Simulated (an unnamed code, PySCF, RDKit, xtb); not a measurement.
# Solving CH2FLiOTe, step by step, part 2 of 2

Given the formula CH2FLiOTe and nothing else, which arrangement of the atoms is the most stable in the gas at 298.15 K, and what are its properties?

xtb, the unnamed code and PySCF; isolated molecules. The steps go on from the part before.

## Step 12: Putting it together

Energies in kcal/mol from c195a; G adds the thermal terms to the CCSD(T)/def2-SVP + MP2/def2-TZVPP - MP2/def2-SVP energy.

```csv
label,SMILES,spin,PBE0-D3(BJ)/def2-SVP,HF/def2-SVP,MP2/def2-SVP,CCSD(T)/def2-SVP + MP2/def2-TZVPP - MP2/def2-SVP,G,share at equilibrium,T1
c195a,[O][CH][Te][Li][FH] ‡,singlet,0.0,0.0,0.0,0.0,0.0,96.3 %,0.018
c648a,[FH][Li][O][CH][Te] ‡,singlet,1.7,2.0,2.4,2.8,1.9,3.7 %,0.018
c830a,[F][Li][O][CH][TeH] ‡,singlet,10.7,10.1,12.3,9.9,9.0,< 0.1 %,0.018
```

‡ marks the bonded skeleton alone, with all bonds drawn single: no Lewis structure was assigned that passes a check against the bond lengths.

Lowest found: c195a, `[O][CH][Te][Li][FH]` ‡, a singlet of point group Cs. Bond lengths: F2–Li3 1.695 Å, C1–O4 1.244 Å, C1–Te5 2.075 Å, Li3–Te5 2.634 Å, C1–H6 1.108 Å. Angles: F2–Li3–Te5 109.6°, O4–C1–Te5 130.0°, C1–Te5–Li3 85.1°, O4–C1–H6 115.6°, Te5–C1–H6 114.3°. A long bond or contact: O4–H7 1.228 Å. H7 bridges F2 and O4 (1.107 and 1.228 Å).

```xyz
7

C     0.0408   -0.4941   -1.0048
F    -0.0529    1.5630    1.2609
Li   -1.1675    2.2358    0.1750
O     0.5966   -0.3510    0.0989
Te   -1.3621    0.7020   -1.9576
H     0.3336   -1.3973   -1.5752
H     0.2932    0.6408    0.7567
```

‡ marks the bonded skeleton alone, with all bonds drawn single: no Lewis structure was assigned that passes a check against the bond lengths.

## Step 13: Density, orbitals and dipole (PBE0/def2-TZVPD)

Input file input.yaml:

```yaml
crystal:
  periodic: [false, false, false]
  atoms:
    - {symbol: C, position_ang: [0.040806, -0.494131, -1.004774]}
    - {symbol: F, position_ang: [-0.052923, 1.563036, 1.260859]}
    - {symbol: Li, position_ang: [-1.167481, 2.235830, 0.174993]}
    - {symbol: O, position_ang: [0.596622, -0.350998, 0.098914]}
    - {symbol: Te, position_ang: [-1.362135, 0.701973, -1.957641]}
    - {symbol: H, position_ang: [0.333639, -1.397265, -1.575224]}
    - {symbol: H, position_ang: [0.293163, 0.640767, 0.756719]}
basis:
  gaussian:
    orbitals: def2-TZVPD
hamiltonian:
  xc: pbe0
output:
  forces: true
  orbitals: {seedname: orbitals}
```

Started as:

```sh
$ dft run input.yaml --threads 1 --pin off --max-ram 2610MiB --events-out events.jsonl --progress --plain --runs-dir runs
```

What it wrote (excerpt; [...] marks lines left out):

```text
Warning: RAYON_NUM_THREADS=1 ignored (pool sized by the plan → 1); use --threads N
Functional definition: PBE0
  name "PBE0"
[...]
1299 factors; their error is unknown
[...]
mean field -13330.10990019 eV, -489.8725033591 hartree, gradient 3.0e-5 eV, S^2 0.000000; 0 other end points of the search recorded, 0 dependent functions left out
[...]
reference -13330.10994358 eV, -489.8725049536 hartree; 26, 26 occupied and 185, 185 virtual orbitals, 1299 factors
[...]
Atom 2 at    -1.167481     2.235830     0.174993 Å, force    -0.153461     0.118096    -0.118930 eV/Å
Atom 3 at     0.596622    -0.350998     0.098914 Å, force     0.017056     0.002606     0.033031 eV/Å
Atom 4 at    -1.362135     0.701973    -1.957641 Å, force     0.188042    -0.149200     0.140788 eV/Å
Atom 5 at     0.333639    -1.397265    -1.575224 Å, force    -0.067928     0.253163     0.183717 eV/Å
Atom 6 at     0.293163     0.640767     0.756719 Å, force    -0.018918    -0.134911    -0.191096 eV/Å
Dipole moment:    -0.255696     0.483159     0.137664 e Å
```

Run time: 24 s. Hardware: 1 thread of Intel Xeon at 2.50GHz (Skylake/Cascade Lake), shared host; peak memory 0.52 GiB.

## Step 14: Frequencies after a tight-binding relaxation (GFN2-xTB)

Input file start.xyz:

```xyz
7
c195a
C      0.040806    -0.494131    -1.004774
F     -0.052923     1.563036     1.260859
Li    -1.167481     2.235830     0.174993
O      0.596622    -0.350998     0.098914
Te    -1.362135     0.701973    -1.957641
H      0.333639    -1.397265    -1.575224
H      0.293163     0.640767     0.756719
```

Started as:

```sh
$ xtb start.xyz --gfn 2 --ohess tight
```

What it wrote (excerpt; [...] marks lines left out):

```text
[...]
         ::                     SUMMARY                     ::
         :::::::::::::::::::::::::::::::::::::::::::::::::::::
         :: total energy             -15.372685126750 Eh    ::
         :: gradient norm              0.000196592116 Eh/a0 ::
         :: HOMO-LUMO gap              2.000065279940 eV    ::
         ::.................................................::
         :: SCC energy               -15.453677605101 Eh    ::
         :: -> isotropic ES            0.081766584962 Eh    ::
         :: -> anisotropic ES         -0.000454791925 Eh    ::
         :: -> anisotropic XC         -0.002269176535 Eh    ::
         :: -> dispersion             -0.003931158607 Eh    ::
         :: repulsion energy           0.080992478351 Eh    ::
         :: add. restraining           0.000000000000 Eh    ::
         :: total charge               0.000000000000 e     ::
         :::::::::::::::::::::::::::::::::::::::::::::::::::::
[...]
          | TOTAL ENERGY              -15.372685126653 Eh   |
          | TOTAL ENTHALPY            -15.332752933108 Eh   |
          | TOTAL FREE ENERGY         -15.373158040943 Eh   |
          | GRADIENT NORM               0.000195999417 Eh/α |
[...]
```

## Step 15: Electronic excitations (TD-PBE0/def2-SVPD)

An in-house driver calls PySCF's response routines at TD-PBE0/def2-SVPD; it has no typed input.

What it wrote:

```text
coarse grid: 33720 points
cycle   1  E = -487.4570609368  dE = -2.575e+01  |g| = 2.981e+00  |ddm| = 1.038e+01
cycle   2  E = -481.3766491178  dE =  6.080e+00  |g| = 4.186e+00  |ddm| = 1.303e+01
cycle   3  E = -488.7057541504  dE = -7.329e+00  |g| = 1.628e+00  |ddm| = 9.540e+00
cycle   4  E = -489.4228649000  dE = -7.171e-01  |g| = 9.317e-01  |ddm| = 2.722e+00
cycle   5  E = -489.5883172899  dE = -1.655e-01  |g| = 2.979e-01  |ddm| = 9.335e-01
cycle   6  E = -489.6067620687  dE = -1.844e-02  |g| = 2.226e-01  |ddm| = 5.536e-01
cycle   7  E = -489.6198604842  dE = -1.310e-02  |g| = 4.217e-02  |ddm| = 2.329e-01
cycle   8  E = -489.6202554733  dE = -3.950e-04  |g| = 1.237e-02  |ddm| = 6.491e-02
cycle   9  E = -489.6202972489  dE = -4.178e-05  |g| = 4.949e-03  |ddm| = 1.503e-02
cycle  10  E = -489.6203037047  dE = -6.456e-06  |g| = 1.639e-03  |ddm| = 7.041e-03
final grid: 69656 points
cycle  11  E = -489.6202766771  dE =  5.999e-07  |g| = 2.520e-03  |ddm| = 5.128e-03
cycle  12  E = -489.6202735427  dE =  3.134e-06  |g| = 4.369e-03  |ddm| = 6.027e-03
cycle  13  E = -489.6202779828  dE = -4.440e-06  |g| = 6.077e-04  |ddm| = 4.317e-03
cycle  14  E = -489.6202780899  dE = -1.071e-07  |g| = 8.326e-05  |ddm| = 7.227e-04
cycle  15  E = -489.6202780914  dE = -1.503e-09  |g| = 2.130e-05  |ddm| = 9.459e-05
cycle  16  E = -489.6202780915  dE = -1.223e-10  |g| = 1.381e-05  |ddm| = 3.590e-05
converged SCF energy = -489.6202780915

Static polarisability (au): isotropic 76.004, principal 59.687 76.634 91.690

Singlet excitations
state   eV       nm        f      main configurations
  1   3.4889    355.4   0.00067   H-1->L 1.00
  2   4.0977    302.6   0.10388   H->L 0.93
  3   4.5547    272.2   0.00000   H-2->L 0.96
  4   4.6310    267.7   0.01471   H->L+1 0.83, H->L+2 0.13
  5   4.7691    260.0   0.07539   H-1->L+1 0.90, H-1->L+2 0.09
  6   4.9291    251.5   0.02351   H->L+2 0.83, H->L+1 0.14
  7   5.1454    241.0   0.04358   H-1->L+2 0.87, H-1->L+1 0.09
  8   5.8458    212.1   0.04826   H->L+3 0.89

Triplet excitations (Tamm-Dancoff, eV): 2.6419 3.2791 3.9682
```

The roots found:

| excited state | energy (eV) | strength |
| --- | --- | --- |
| 1 | 3.489 | 0.0007 |
| 2 | 4.098 | 0.1039 |
| 3 | 4.555 | 0.0000 |
| 4 | 4.631 | 0.0147 |
| 5 | 4.769 | 0.0754 |
| 6 | 4.929 | 0.0235 |
| 7 | 5.145 | 0.0436 |
| 8 | 5.846 | 0.0483 |

## Step 16: The cation at the same geometry (PBE0/def2-TZVPD)

Changes to input.yaml since step 13:

```diff
@@ -11,8 +11,5 @@
 basis:
-  gaussian:
-    orbitals: def2-TZVPD
-hamiltonian:
-  xc: pbe0
-output:
-  forces: true
-  orbitals: {seedname: orbitals}
+  gaussian: {orbitals: def2-TZVPD}
+total_charge: 1
+magnetization: {spin_polarized: true, initial_magnetization: 1}
+hamiltonian: {xc: {name: PBE0}}
```

Started as:

```sh
$ dft run input.yaml --threads 1 --pin off --max-ram 2610MiB --events-out events.jsonl --progress --plain --runs-dir runs
```

What it wrote (excerpt; [...] marks lines left out):

```text
Warning: RAYON_NUM_THREADS=1 ignored (pool sized by the plan → 1); use --threads N
[... 2 set-up lines as earlier in the session ...]
[...]
1299 factors; their error is unknown
[...]
mean field -13321.68648050 eV, -489.5629483949 hartree, gradient 8.6e-6 eV, S^2 0.756666; 2 other end points of the search recorded, 0 dependent functions left out
reference -13321.68651822 eV, -489.5629497811 hartree; 26, 25 occupied and 185, 186 virtual orbitals, 1299 factors
Total energy: -13321.68651822 eV, -489.5629497811 hartree
```

Run time: 1.9 min. Hardware: 1 thread of Intel Xeon at 2.50GHz (Skylake/Cascade Lake), shared host; peak memory 0.9 GiB.

Difference from the parent: 8.42 eV.

## Step 17: The anion at the same geometry (PBE0/def2-TZVPD)

Input file input.yaml:

```yaml
crystal:
  periodic: [false, false, false]
  atoms:
    - symbol: C
      position_ang: [0.040806, -0.494131, -1.004774]
    - symbol: F
      position_ang: [-0.052923, 1.563036, 1.260859]
    - symbol: Li
      position_ang: [-1.167481, 2.235830, 0.174993]
    - symbol: O
      position_ang: [0.596622, -0.350998, 0.098914]
    - symbol: Te
      position_ang: [-1.362135, 0.701973, -1.957641]
    - symbol: H
      position_ang: [0.333639, -1.397265, -1.575224]
    - symbol: H
      position_ang: [0.293163, 0.640767, 0.756719]
basis:
  gaussian: {orbitals: def2-TZVPD}
total_charge: -1
magnetization: {spin_polarized: true, initial_magnetization: 1}
hamiltonian: {xc: {name: PBE0}}
scf: {lower_state_search: "off"}
```

Started as:

```sh
$ dft run input.yaml --threads 1 --pin off --max-ram 2610MiB --events-out events.jsonl --progress --plain --runs-dir runs
```

What it wrote (excerpt; [...] marks lines left out):

```text
Warning: RAYON_NUM_THREADS=1 ignored (pool sized by the plan → 1); use --threads N
[... 2 set-up lines as earlier in the session ...]
[...]
1299 factors; their error is unknown
[...]
mean field -13330.23536903 eV, -489.8771142539 hartree, gradient 2.7e-6 eV, S^2 0.764125; 0 other end points of the search recorded, 0 dependent functions left out
reference -13330.23542261 eV, -489.8771162227 hartree; 27, 26 occupied and 184, 185 virtual orbitals, 1299 factors
Total energy: -13330.23542261 eV, -489.8771162227 hartree
Checks for a lower state left out: stability, starts, cluster_reference, orbital_swaps, neighbouring_geometries, increment
```

Wall time 37 s (1 thread of Intel Xeon at 2.50GHz (Skylake/Cascade Lake), shared host); peak memory 0.62 GiB.

Parent less the species with the added electron: 0.13 eV.

## Step 18: The triplet at the same geometry (PBE0/def2-TZVPD)

Input file input.yaml:

```yaml
crystal:
  periodic: [false, false, false]
  atoms:
    - {symbol: C, position_ang: [0.040806, -0.494131, -1.004774]}
    - {symbol: F, position_ang: [-0.052923, 1.563036, 1.260859]}
    - {symbol: Li, position_ang: [-1.167481, 2.235830, 0.174993]}
    - {symbol: O, position_ang: [0.596622, -0.350998, 0.098914]}
    - {symbol: Te, position_ang: [-1.362135, 0.701973, -1.957641]}
    - {symbol: H, position_ang: [0.333639, -1.397265, -1.575224]}
    - {symbol: H, position_ang: [0.293163, 0.640767, 0.756719]}
basis:
  gaussian: {orbitals: def2-TZVPD}
hamiltonian: {xc: pbe0}
magnetization: {spin_polarized: true, initial_magnetization: 2}
```

Started as:

```sh
$ dft run input.yaml --threads 1 --pin off --max-ram 2610MiB --events-out events.jsonl --progress --plain --runs-dir runs
```

What it wrote (excerpt; [...] marks lines left out):

```text
Warning: RAYON_NUM_THREADS=1 ignored (pool sized by the plan → 1); use --threads N
[... 2 set-up lines as earlier in the session ...]
[...]
1299 factors; their error is unknown
[...]
mean field -13327.35358731 eV, -489.7712107291 hartree, gradient 2.6e-5 eV, S^2 2.008945; 6 other end points of the search recorded, 0 dependent functions left out
reference -13327.35363292 eV, -489.7712124049 hartree; 27, 25 occupied and 184, 186 virtual orbitals, 1299 factors
Total energy: -13327.35363292 eV, -489.7712124049 hartree
```

Wall time 82 s (1 thread of Intel Xeon at 2.50GHz (Skylake/Cascade Lake), shared host); peak memory 0.63 GiB.

It lies 2.76 eV above the singlet.

## Step 19: Stability of the closed-shell solution (PBE0/def2-SVP)

Input file input.py:

```python
from pyscf import gto, dft

mol = gto.M(
    atom='''
C      0.040806    -0.494131    -1.004774
F     -0.052923     1.563036     1.260859
Li    -1.167481     2.235830     0.174993
O      0.596622    -0.350998     0.098914
Te    -1.362135     0.701973    -1.957641
H      0.333639    -1.397265    -1.575224
H      0.293163     0.640767     0.756719
''',
    max_memory=1860,
    verbose=3,
    spin=0,
    basis='def2-svp',
    ecp={'Te': 'def2-svp'},
)

myscf = dft.RKS(mol, xc='pbe0')
myscf = myscf.density_fit(auxbasis='def2-universal-jkfit')
myscf.max_cycle = 100
myscf.grids.level = 3
myscf.kernel()
if not myscf.converged:
    myscf = myscf.newton().run(myscf.mo_coeff, myscf.mo_occ)

e_tot = myscf.e_tot
print('E = %.10f Eh' % e_tot)
mo_i, mo_e, stable_i, stable_e = myscf.stability(internal=True, external=True, return_status=True)
print('stable: internal', stable_i, 'external', stable_e)
```

Started as:

```sh
$ OMP_NUM_THREADS=1 python input.py
```

What it wrote:

```text
converged SCF energy = -489.598548031108
E = -489.5985480311 Eh
<class 'pyscf.df.df_jk.DFRKS'> wavefunction is stable in the internal stability analysis
<class 'pyscf.df.df_jk.DFRKS'> wavefunction is stable in the real -> complex stability analysis
<class 'pyscf.df.df_jk.DFRKS'> wavefunction is stable in the RHF/RKS -> UHF/UKS stability analysis
stable: internal True external True
```

## Step 20: Outcome

The summary covers parts 1 to 2.

```
                                                       quantity                                                                      value
                                         lowest structure found                                              hydrogen-bridged, singlet, Cs
                                                  next finalist                   [FH][Li][O][CH][Te] ‡, singlet, 1.9 kcal/mol higher in G
                      share at equilibrium, among the finalists                                                                     96.3 %
                                                         funnel  130 starts, 72 minima at GFN2-xTB, 19 screening runs, 5 relaxed, 3 ranked
harmonic wavenumbers, lowest and highest (PBE0-D3(BJ)/def2-SVP)                                                          132 and 3071 cm⁻¹
                            rotational constants, same geometry                                              0.1793, 0.05664, 0.04304 cm⁻¹
                                dipole moment (PBE0/def2-TZVPD)                                                                     2.71 D
                                  HOMO energy (PBE0/def2-TZVPD)                                                                   -6.41 eV
                                  LUMO energy (PBE0/def2-TZVPD)                                                                   -1.63 eV
                                HOMO–LUMO gap (PBE0/def2-TZVPD)                                                                    4.78 eV
                          lowest excitation (TD-PBE0/def2-SVPD)                                                        3.49 eV (f = 0.001)
                   strongest of the states computed, same level                                                        4.10 eV (f = 0.104)
            lowest triplet excitation, same level, Tamm-Dancoff                                                                    2.64 eV
                                     vertical ionisation energy                                                                    8.42 eV
                                     vertical electron affinity                                                                    0.13 eV
                                  vertical triplet less singlet                                                                   +2.76 eV
```

In words: The lowest structure found is a hydrogen-bridged structure, in which H7 bridges F2 and O4 (1.107 and 1.228 Å). PBE0-D3(BJ)/def2-SVP, HF/def2-SVP and MP2/def2-SVP already put its bonding pattern lowest among the structures in one piece. Spin-orbit coupling, which matters for elements this heavy, is left out. One minimum inside the window was never screened. Lowest found is not proven lowest: the search is finite, and each finalist counts with one conformer. Patterns outside the rules of the enumeration were met only by chance. Bonds to the alkali or alkaline-earth atom are largely ionic, and its place along soft bends is ill-defined.

‡ marks the bonded skeleton alone, with all bonds drawn single: no Lewis structure was assigned that passes a check against the bond lengths.
